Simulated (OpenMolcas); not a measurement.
**A workflow on C3H9B (trimethylborane)**

We compute a single-point energy (HF/ANO-R0), then a single-point energy (CASSCF(2,2)/ANO-R1), then the energy along one coordinate (CASPT2(2,2)/ANO-R1), then an energy scan (SC-NEVPT2(2,2)/ANO-R1), then the energy along one coordinate (MC-PDFT[tPBE](2,2)/ANO-R1) of C3H9B (trimethylborane). 

The results are computed with OpenMolcas 26.06.

### Step 1. The molecule

The species is C3H9B (13 atoms), meant as a singlet with charge 0. SMILES: `CB(C)C`. The shape is that of a PBE0-D4/def2-TZVP optimisation.

Bond lengths: C1–B2 1.569 Å, B2–C3 1.568 Å, B2–C4 1.568 Å, C1–H5 1.092 Å, C1–H6 1.095 Å, C1–H7 1.099 Å, C3–H8 1.094 Å, C3–H9 1.092 Å, C3–H10 1.101 Å, C4–H11 1.094 Å, C4–H12 1.100 Å, C4–H13 1.092 Å. Some angles: C1–B2–C3 119.6°, C1–B2–C4 120.3°, C3–B2–C4 120.1°, B2–C1–H5 115.4°, B2–C1–H6 111.8°, B2–C1–H7 107.7°, B2–C3–H8 113.1°, B2–C3–H9 115.1°, B2–C3–H10 106.4°, B2–C4–H11 112.6°.

### Step 2. A single-point energy at HF/ANO-R0 (sfX2C) (run 1)

File geom.xyz:

```xyz
13

C     -0.854410     1.203250    -0.526250
B      0.009670    -0.001820    -0.012960
C      1.025940     0.218020     1.160910
C     -0.157970    -1.424520    -0.651290
H     -1.389200     1.030580    -1.462480
H     -0.260570     2.119020    -0.618160
H     -1.603200     1.429680     0.246020
H      1.086650    -0.636310     1.841660
H      0.876090     1.133000     1.738570
H      2.022550     0.291940     0.699870
H     -0.238440    -1.389520    -1.742070
H     -1.123710    -1.821720    -0.305050
H      0.606590    -2.151600    -0.368790
```

File step1.inp:

```
>>> EXPORT MOLCAS_PRINT=2

&GATEWAY
 Coord = geom.xyz
 Basis = ANO-R0
 Group = NoSym

&SEWARD

&SCF
 PrOrbitals = 0

&LOCALISATION
 Occupied
 Freeze
 Pipek-Mezey

&LOCALISATION
 FileOrb = $Project.LocOrb
 Virtual
 Pipek-Mezey
```

Launch:

```bash
export MOLCAS_MEM=1860
pymolcas step1.inp > step1.log
```

Output:

```text
--- Start Module: gateway ---
[...]
--- Stop Module: gateway /rc=_RC_ALL_IS_WELL_ ---
[...]
      Basis functions           29
[...]
       Convergence after   9 Iterations
[...]
::    Total SCF energy                               -142.8849325490
[...]
      Total spin, S                                     0.0000000000
[...]
      Total electronic charge=   32.000000
      Total            charge=   -0.000000
[...]
      Dipole Moment (debye):
      Origin of the operator (angstrom)=    0.0044   -0.0010   -0.0056
                   X= -4.4860E-02               Y=  1.7966E-02               Z=  4.8947E-02           Total=  6.8782E-02
      Quadrupole Moment (debye*angstrom):
[...]
--- Start Module: localisation ---
[...]
--- Stop Module: localisation /rc=_RC_ALL_IS_WELL_ ---
--- Start Module: localisation ---
[...]
--- Stop Module: localisation /rc=_RC_ALL_IS_WELL_ ---
[...]
```

It took 4.5 s on 1 thread of Intel Xeon Platinum 8259CL at 2.50GHz (Skylake/Cascade Lake), shared host; peak memory 0.41 GiB.

### Step 3. The energy at CASSCF(2,2)/ANO-R1 (sfX2C, RICD fitting) (run 2)

geom.xyz is that of step 2.

File step2.input:

```
* C3H9B CASSCF
>>> EXPORT MOLCAS_PRINT=2
&GATEWAY
Coord
geom.xyz
Basis
ANO-R0
Group
NoSym
&SEWARD
&RASSCF
FileOrb
$CurrDir/step1.LocOrb
Alter
2
1 15 16
1 17 27
Spin
1
Nactel
2 0 0
Inactive
15
Ras2
2
OrbListing
Nothing
>>> COPY $Project.RunFile RUNFIL1
>>> COPY $Project.RasOrb INPORB
&GATEWAY
Coord
geom.xyz
Basis
ANO-R1
Group
NoSym
RICD
&SEWARD
>>> COPY $Project.RunFile RUNFIL2
&EXPBAS
&RASSCF
FileOrb
$Project.ExpOrb
Spin
1
Nactel
2 0 0
Inactive
15
Ras2
2
OrbListing
Nothing
OrbAppear
Compact
```

Launch:

```bash
export MOLCAS_MEM=1860
pymolcas step2.input > step2.log
```

Output:

```text
--- Start Module: gateway ---
[...]
--- Stop Module: gateway /rc=_RC_ALL_IS_WELL_ ---
[...]
      Basis functions           29
[...]
      Number of active orbitals                  2
[...]
      Spin quantum number                      0.0
[...]
      Active orbitals                            2
[...]
      Number of CSFs                             3
[...]
      Number of root(s) required                 1
[...]
      Convergence after 14 iterations
[...]
      printout of CI-coefficients larger than  0.05 for root  1
      energy=    -142.894995
      conf/sym  11     Coeff  Weight
             1  20   0.99689 0.99379
             3  02  -0.07883 0.00621
      Natural orbitals and occupation numbers for root  1
      sym 1:   1.987571   0.012429
      ************************************************************************************************************************
      *                                                    Final results                                                     *
[...]
::    RASSCF root number  1 Total energy:   -142.89499532
[...]
      Basis functions          101
[...]
--- Start Module: expbas ---
[...]
--- Stop Module: expbas /rc=_RC_ALL_IS_WELL_ ---
--- Start Module: rasscf ---
[...]
      Convergence after 14 iterations
[...]
      Natural orbitals and occupation numbers for root  1
      sym 1:   1.987723   0.012277
      ************************************************************************************************************************
      *                                                    Final results                                                     *
[...]
::    RASSCF root number  1 Total energy:   -143.64967902
[...]
      Total electronic charge=   32.000000
      Total            charge=   -0.000000
[...]
      Dipole Moment (debye):
      Origin of the operator (angstrom)=    0.0044   -0.0010   -0.0056
                   X= -4.0776E-02               Y=  3.7010E-02               Z=  1.1818E-02           Total=  5.6322E-02
      Quadrupole Moment (debye*angstrom):
[...]
--- Stop Module: rasscf /rc=_RC_ALL_IS_WELL_ ---
[...]
```

Run time: 16 s. Hardware: 1 thread of Intel Xeon Platinum 8259CL at 2.50GHz (Skylake/Cascade Lake), shared host; peak memory 0.41 GiB.

### Step 4. The energy along one coordinate at CASPT2(2,2)/ANO-R1 (sfX2C, RICD fitting, ipea shift 0.25 Eh, pt2 variant SS) (run 3)

File step3.input:

```
* C3H9B CASPT2
>>> COPY $CurrDir/step2.RasOrb $Project.RasOrb
>>> ForEach K in (1, 2, 3, 4, 5, 6, 7, 8, 9)

&GATEWAY
 Coord=$CurrDir/point$K.xyz
 Basis=ANO-R1
 Group=NoSym
 RICD

&SEWARD

&RASSCF
 FileOrb=$Project.RasOrb
 Spin=1
 Nactel=2 0 0
 Inactive=15
 Ras2=2
 OrbListing=Nothing
 OrbAppear=Compact

&CASPT2
 Imaginary=0.2
 Frozen=4
>>> EndDo
```

Launch:

```bash
export MOLCAS_MEM=1860
pymolcas step3.input > step3.log
```

Output:

```text
[...]
      Basis functions          101
[...]
      Number of active orbitals                  2
[...]
      Spin quantum number                      0.0
[...]
      Active orbitals                            2
[...]
      Number of CSFs                             3
[...]
      Number of root(s) required                 1
[...]
      Convergence after 12 iterations
[...]
      Natural orbitals and occupation numbers for root  1
      sym 1:   1.992501   0.007499
      ************************************************************************************************************************
      *                                                    Final results                                                     *
[...]
::    RASSCF root number  1 Total energy:   -143.62795075
[...]
::    CASPT2 Root  1     Total energy:   -144.15688024
[...]
      Convergence after 10 iterations
[...]
      Natural orbitals and occupation numbers for root  1
      sym 1:   1.987729   0.012271
      ************************************************************************************************************************
      *                                                    Final results                                                     *
[...]
      Convergence after 10 iterations
[...]
      Natural orbitals and occupation numbers for root  1
      sym 1:   1.816661   0.183339
      ************************************************************************************************************************
      *                                                    Final results                                                     *
[...]
      Convergence after 10 iterations
[...]
      Natural orbitals and occupation numbers for root  1
      sym 1:   1.614287   0.385713
      ************************************************************************************************************************
      *                                                    Final results                                                     *
[...]
      Convergence after 11 iterations
[...]
      Natural orbitals and occupation numbers for root  1
      sym 1:   1.327119   0.672881
      ************************************************************************************************************************
      *                                                    Final results                                                     *
[...]
::    RASSCF root number  1 Total energy:   -143.49715430
[...]
::    CASPT2 Root  1     Total energy:   -143.99869843
[...]
      Convergence after  8 iterations
[...]
::    RASSCF root number  1 Total energy:   -143.49350833
[...]
::    CASPT2 Root  1     Total energy:   -143.99307890
[...]
```

It took 1.9 min on 1 thread of Intel Xeon Platinum 8259CL at 2.50GHz (Skylake/Cascade Lake), shared host; peak memory 0.085 GiB.

The scan, from its lowest point:

| B2–C1 (Å) | energy (kJ/mol) |
| --- | --- |
| 1.412 | 46.3 |
| 1.569 | 0.0 |
| 1.726 | 17.7 |
| 1.961 | 91.6 |
| 2.275 | 206.6 |
| 2.668 | 324.9 |
| 3.138 | 412.8 |
| 3.766 | 461.7 |
| 4.708 | 476.4 |

### Step 5. The energy along one coordinate at SC-NEVPT2(2,2)/ANO-R1 (sfX2C, RICD fitting, pt2 variant SC-NEVPT2) (run 4)

File step4.inp:

```
>>> COPY $CurrDir/step2.RasOrb $Project.RasOrb
>>> ForEach K in (1, 2, 3, 4, 5, 6, 7, 8, 9)
&GATEWAY
COORD = $CurrDir/point$K.xyz
BASIS = ANO-R1
GROUP = NoSym
RICD
&SEWARD
&RASSCF
FILEORB = $Project.RasOrb
SPIN = 1
NACTEL = 2 0 0
INACTIVE = 15
RAS2 = 2
ORBLISTING = Nothing
ORBAPPEAR = Compact
&CASPT2
SC-NEVPT2
FROZEN = 4
>>> EndDo
```

Launch:

```bash
export MOLCAS_MEM=1860
pymolcas step4.inp > step4.log
```

Output:

```text
[...]
      Basis functions          101
[...]
      Number of active orbitals                  2
[...]
      Spin quantum number                      0.0
[...]
      Active orbitals                            2
[...]
      Number of CSFs                             3
[...]
      Number of root(s) required                 1
[...]
      Convergence after 12 iterations
[...]
      printout of CI-coefficients larger than  0.05 for root  1
      energy=    -143.627951
      conf/sym  11     Coeff  Weight
             1  20   0.99812 0.99625
             3  02  -0.06123 0.00375
      Natural orbitals and occupation numbers for root  1
      sym 1:   1.992501   0.007499
      ************************************************************************************************************************
      *                                                    Final results                                                     *
[...]
::    RASSCF root number  1 Total energy:   -143.62795075
[...]
      E2 (Variational):          -0.5242805043
[...]
::    SC-NEVPT2 Root  1     Total energy:   -144.15218510
[...]
      Convergence after 10 iterations
[...]
      Natural orbitals and occupation numbers for root  1
      sym 1:   1.987729   0.012271
      ************************************************************************************************************************
      *                                                    Final results                                                     *
[...]
      Convergence after 10 iterations
[...]
      Natural orbitals and occupation numbers for root  1
      sym 1:   1.816661   0.183339
      ************************************************************************************************************************
      *                                                    Final results                                                     *
[...]
      Convergence after 10 iterations
[...]
      Natural orbitals and occupation numbers for root  1
      sym 1:   1.614287   0.385713
      ************************************************************************************************************************
      *                                                    Final results                                                     *
[...]
      Convergence after 11 iterations
[...]
::    RASSCF root number  1 Total energy:   -143.49715430
[...]
::    SC-NEVPT2 Root  1     Total energy:   -143.99478254
[...]
      Convergence after  8 iterations
[...]
::    RASSCF root number  1 Total energy:   -143.49350833
[...]
      E2 (Variational):          -0.4959242660
[...]
      Reference weight:           0.84786
[...]
::    SC-NEVPT2 Root  1     Total energy:   -143.98943260
[...]
```

It took 1.7 min on 1 thread of Intel Xeon Platinum 8259CL at 2.50GHz (Skylake/Cascade Lake), shared host; peak memory 0.085 GiB.

The scan, from its lowest point:

```
B2–C1 (Å)  energy (kJ/mol)
    1.412             48.7
    1.569              0.0
    1.726             15.6
    1.961             87.2
    2.275            201.4
    2.668            321.7
    3.138            412.6
    3.766            461.9
    4.708            476.0
```

### Step 6. An energy scan at MC-PDFT[tPBE](2,2)/ANO-R1 (sfX2C, RICD fitting) (run 5)

File step5.input:

```
>>> EXPORT MOLCAS_PRINT=2
>>> COPY $CurrDir/step2.RasOrb $Project.RasOrb
>>> ForEach K in (1, 2, 3, 4, 5, 6, 7, 8, 9)

&GATEWAY
  Coord
  $CurrDir/point$K.xyz
  Basis
  ANO-R1
  Group
  NoSym
  RICD

&SEWARD

&RASSCF
  FileOrb
  $Project.RasOrb
  Spin
  1
  Nactel
  2 0 0
  Inactive
  15
  Ras2
  2
  OrbListing
  Nothing
  OrbAppear
  Compact

&MCPDFT
  KSDFT
  T:PBE
>>> EndDo
```

Launch:

```bash
export MOLCAS_MEM=1860
pymolcas step5.input > step5.log
```

Output:

```text
--- Start Module: gateway ---
[...]
      Basis functions          101
[...]
      Number of active orbitals                  2
[...]
      Spin quantum number                      0.0
[...]
      Active orbitals                            2
[...]
      Number of CSFs                             3
[...]
      Number of root(s) required                 1
[...]
      Convergence after 12 iterations
[...]
      printout of CI-coefficients larger than  0.05 for root  1
      energy=    -143.627951
      conf/sym  11     Coeff  Weight
             1  20   0.99812 0.99625
             3  02  -0.06123 0.00375
      Natural orbitals and occupation numbers for root  1
      sym 1:   1.992501   0.007499
      ************************************************************************************************************************
      *                                                    Final results                                                     *
[...]
::    RASSCF root number  1 Total energy:   -143.62795075
[...]
::    MCPDFT root number  1 Total energy:   -144.42205552
[...]
      Convergence after 10 iterations
[...]
      Natural orbitals and occupation numbers for root  1
      sym 1:   1.987729   0.012271
      ************************************************************************************************************************
      *                                                    Final results                                                     *
[...]
      Convergence after 10 iterations
[...]
      Natural orbitals and occupation numbers for root  1
      sym 1:   1.816661   0.183339
      ************************************************************************************************************************
      *                                                    Final results                                                     *
[...]
      Convergence after 10 iterations
[...]
      Natural orbitals and occupation numbers for root  1
      sym 1:   1.614287   0.385713
      ************************************************************************************************************************
      *                                                    Final results                                                     *
[...]
      Convergence after 11 iterations
[...]
::    RASSCF root number  1 Total energy:   -143.49715430
[...]
::    MCPDFT root number  1 Total energy:   -144.25316962
[...]
      Convergence after  8 iterations
[...]
::    RASSCF root number  1 Total energy:   -143.49350833
[...]
      Total electronic charge=   32.000000
      Total            charge=   -0.000000
[...]
::    MCPDFT root number  1 Total energy:   -144.24731710
[...]
```

Wall time 1.9 min (1 thread of Intel Xeon Platinum 8259CL at 2.50GHz (Skylake/Cascade Lake), shared host); peak memory 0.085 GiB.

The scan, from its lowest point:

| B2–C1 (Å) | energy (kJ/mol) |
| --- | --- |
| 1.412 | 42.8 |
| 1.569 | 0.0 |
| 1.726 | 18.6 |
| 1.961 | 91.9 |
| 2.275 | 206.9 |
| 2.668 | 330.3 |
| 3.138 | 428.8 |
| 3.766 | 486.2 |
| 4.708 | 501.6 |

### Step 7. Summary of results

| quantity | value |
| --- | --- |
| run 1, HF/ANO-R0: total energy | -142.88493 Eh |
| run 1, HF/ANO-R0: dipole moment | 0.07 D |
| run 1, HF/ANO-R0: HOMO energy | -13.86 eV |
| run 1, HF/ANO-R0: LUMO energy | 2.57 eV |
| run 1, HF/ANO-R0: HOMO–LUMO gap | 16.43 eV |
| run 2, CASSCF(2,2)/ANO-R1: total energy | -143.64968 Eh |
| run 2, CASSCF(2,2)/ANO-R1: dipole moment (CASSCF density) | 0.06 D |
| run 3, CASPT2(2,2)/ANO-R1: lowest energy of the scan | -144.17453 Eh |
| run 4, SC-NEVPT2(2,2)/ANO-R1: lowest energy of the scan | -144.17073 Eh |
| run 5, MC-PDFT[tPBE](2,2)/ANO-R1: lowest energy of the scan | -144.43836 Eh |

What this shows: Mulliken charges (run 2, CASSCF(2,2)/ANO-R1) run from -0.14 on C4 to +0.23 on B2.
